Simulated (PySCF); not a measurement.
# AgH (SMILES [AgH]): CCSD(T)/def2-TZVPP (core potential)

What is the energy change on altering one bond length of AgH at CCSD(T)/def2-TZVPP (core potential)? The job is set up through a Python script.

The calculation is run with PySCF 2.14.0.

2 further runs of the same task are left out: 2 set aside as unsound or not needed.

### 1 Starting point

AgH: 2 atoms, total charge 0, spin state singlet. SMILES: `[AgH]`. Geometry: the measured bond length.

Bond lengths: Ag1–H2 1.618 Å.

### 2 A single-point energy at CCSD(T)/def2-TZVPP (core potential)

Contents of calc.py:

```python
# AgH
from pyscf import gto, cc

system = gto.M(
    atom=[
    ('Ag', (0.000000, 0.000000, 0.000000)),
    ('H', (0.000000, 0.000000, 1.618100)),
],
    ecp={'Ag': 'def2-svp'},
    charge=0,
    basis='def2-tzvpp',
    max_memory=1860,
    verbose=3,
)

myscf = system.RHF()
myscf.conv_tol = 1e-10
myscf.kernel()
if not myscf.converged:
    myscf = myscf.newton().run(myscf.mo_coeff, myscf.mo_occ)

mycc = cc.CCSD(myscf)
mycc.kernel()
e_t = mycc.ccsd_t()
e_final = mycc.e_tot + e_t
print('E = %.10f Eh' % e_final)
```

Launch:

```console
$ OMP_NUM_THREADS=1 python calc.py
```

Output:

```text
converged SCF energy = -146.659502583073
E(CCSD) = -147.3245185044985  E_corr = -0.6650159214251767
CCSD(T) correction = -0.0208667888878366
E = -147.3453852934 Eh
```

Run time: 15 s. Hardware: 1 thread of Arm Neoverse V1, shared host; peak memory 0.3 GiB.

### 3 The distorted shape at the same level

Contents of job.py:

```python
from pyscf import gto, cc

system = gto.M(
    atom='''
Ag     0.000000     0.000000    -0.242700
H      0.000000     0.000000     1.618100
''',
    ecp={'Ag': 'def2-svp'},
    verbose=3,
    max_memory=1860,
    basis='def2-tzvpp',
)

mf = system.RHF()
mf.conv_tol = 1e-10
mf.kernel()
if not mf.converged:
    mf = mf.newton().run(mf.mo_coeff, mf.mo_occ)

mycc = cc.CCSD(mf)
mycc.kernel()
e_t = mycc.ccsd_t()
etot = mycc.e_tot + e_t
print('E = %.10f Eh' % etot)
```

Launch:

```console
$ OMP_NUM_THREADS=1 python job.py
```

Output:

```text
converged SCF energy = -146.657161696939
E(CCSD) = -147.3154590175135  E_corr = -0.6582973205743066
CCSD(T) correction = -0.0202575315106898
E = -147.3357165490 Eh
```

It took 15 s on 1 thread of Arm Neoverse V1, shared host; peak memory 0.31 GiB.

### 4 Outcome

Level: CCSD(T)/def2-TZVPP (core potential).

| quantity | value |
| --- | --- |
| first shape: total energy | -147.34539 Eh |
| first shape: dipole moment (Hartree–Fock density) | 4.18 D |
| first shape: HOMO energy (Hartree–Fock orbitals) | -8.90 eV |
| first shape: LUMO energy (Hartree–Fock orbitals) | 0.31 eV |
| first shape: HOMO–LUMO gap (Hartree–Fock orbitals) | 9.21 eV |
| first shape: correlation energy | -685.9 mEh |
| first shape: (T) correction | -20.87 mEh |
| first shape: T1 diagnostic | 0.026 |
| distorted shape: total energy | -147.33572 Eh |
| distorted shape: dipole moment (Hartree–Fock density) | 4.70 D |
| distorted shape: HOMO energy (Hartree–Fock orbitals) | -8.71 eV |
| distorted shape: LUMO energy (Hartree–Fock orbitals) | 0.12 eV |
| distorted shape: HOMO–LUMO gap (Hartree–Fock orbitals) | 8.83 eV |
| distorted shape: correlation energy | -678.6 mEh |
| distorted shape: (T) correction | -20.26 mEh |
| distorted shape: T1 diagnostic | 0.027 |
| energy change with the Ag1–H2 bond stretched from 1.618 to 1.861 Å | 0.263 eV |

**Reading.** With the Ag1–H2 bond stretched from 1.618 to 1.861 Å the energy rises by 0.26 eV (25.4 kJ/mol). The first shape isn't relaxed at this level, so the change isn't measured from a minimum. The triples (first shape) make up 3.0 % of the correlation energy. The triples (distorted shape) make up 3.0 % of the correlation energy.
